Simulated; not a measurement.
What does this script print? It uses the program's Python interface.

The script, `scan.py`:
```python
# -*- coding: utf-8 -*-
'''Potential curve of CH6GeSiTe along one bond.'''

import warnings

import dft as az
import numpy as np

GEOMETRY = '''
Ge   -1.35900    0.94600    0.33710
Si    0.51210    0.22600   -0.71020
C     1.25770   -1.15650    0.18200
Te    0.42400   -2.19170   -1.41580
H    -2.33620    1.63360   -0.74760
H    -1.03180    2.05350    1.40350
H    -2.10690   -0.20250    0.99660
H     1.48470    1.12370   -1.44110
H     2.40260   -1.13610    0.18620
H     0.83590   -1.34720    1.21220
'''


def main():
    warnings.simplefilter('ignore', az.DeckWarning)

    system = az.Crystal.molecule()
    for line in GEOMETRY.strip().splitlines():
        symbol, *xyz = line.split()
        system = system.atom(symbol, [float(v) for v in xyz])

    symbols = [site.symbol for site in system.cartesian_sites]
    start = np.array([site.position_ang for site in system.cartesian_sites])
    axis = (start[6] - start[0]) / np.linalg.norm(start[6] - start[0])
    moving = [6]
    lengths, energies = [1.338, 1.399, 1.46, 1.521, 1.582, 1.643, 1.703, 1.795], []
    for length in lengths:
        xyz = start.copy()
        xyz[moving] += (length - np.linalg.norm(start[6] - start[0])) * axis
        point = az.Crystal.molecule()
        for symbol, place in zip(symbols, xyz):
            point = point.atom(symbol, place.tolist())
        calc = point.calculation()
        calc = calc.basis(gaussian='def2-SVP')
        calc = calc.functional('r2scan')
        calc = calc.accuracy('medium')
        summary = calc.run(threads=1, backend='cpu').report
        energies.append(summary['free_energy_ev'])
        print(f'r = {length:6.3f} A  E = {energies[-1]:.5f} eV  <S^2> = {abs(summary["mean_field"]["state"]["spin_squared"]):.3f}')

    # quartic fit about the minimum
    fit = np.polynomial.Polynomial.fit(lengths, np.array(energies) - min(energies), 4).convert()
    roots = [r.real for r in fit.deriv().roots() if abs(r.imag) < 1e-9 and fit.deriv(2)(r.real) > 0]
    r_e = min(roots, key=lambda r: abs(r - lengths[int(np.argmin(energies))]))
    print(f'minimum of the fit at {r_e:.4f} A, force constant {fit.deriv(2)(r_e):.2f} eV/A^2')


if __name__ == '__main__':
    main()
```

Running `python scan.py` prints:
```text
r =  1.338 A  E = -72813.74372 eV  <S^2> = 0.000
r =  1.399 A  E = -72813.99237 eV  <S^2> = 0.000
r =  1.460 A  E = -72814.12749 eV  <S^2> = 0.000
r =  1.521 A  E = -72814.17470 eV  <S^2> = 0.000
r =  1.582 A  E = -72814.15426 eV  <S^2> = 0.000
r =  1.643 A  E = -72814.08223 eV  <S^2> = 0.000
r =  1.703 A  E = -72813.97336 eV  <S^2> = 0.000
r =  1.795 A  E = -72813.75463 eV  <S^2> = 0.000
minimum of the fit at 1.5303 A, force constant 17.44 eV/A^2
```

The settings weren't tested for convergence. The rest of the molecule is held rigid at a force-field or estimated start geometry, and the basis set is modest; single-reference methods fail as a bond breaks. def2 sets replace the cores of elements past krypton by effective core potentials. The orbitals are restricted, so S² is zero by construction. Wall time of the script: 74 s on 1 thread of Arm Neoverse V2, on a shared host, peak memory 0.26 GiB.
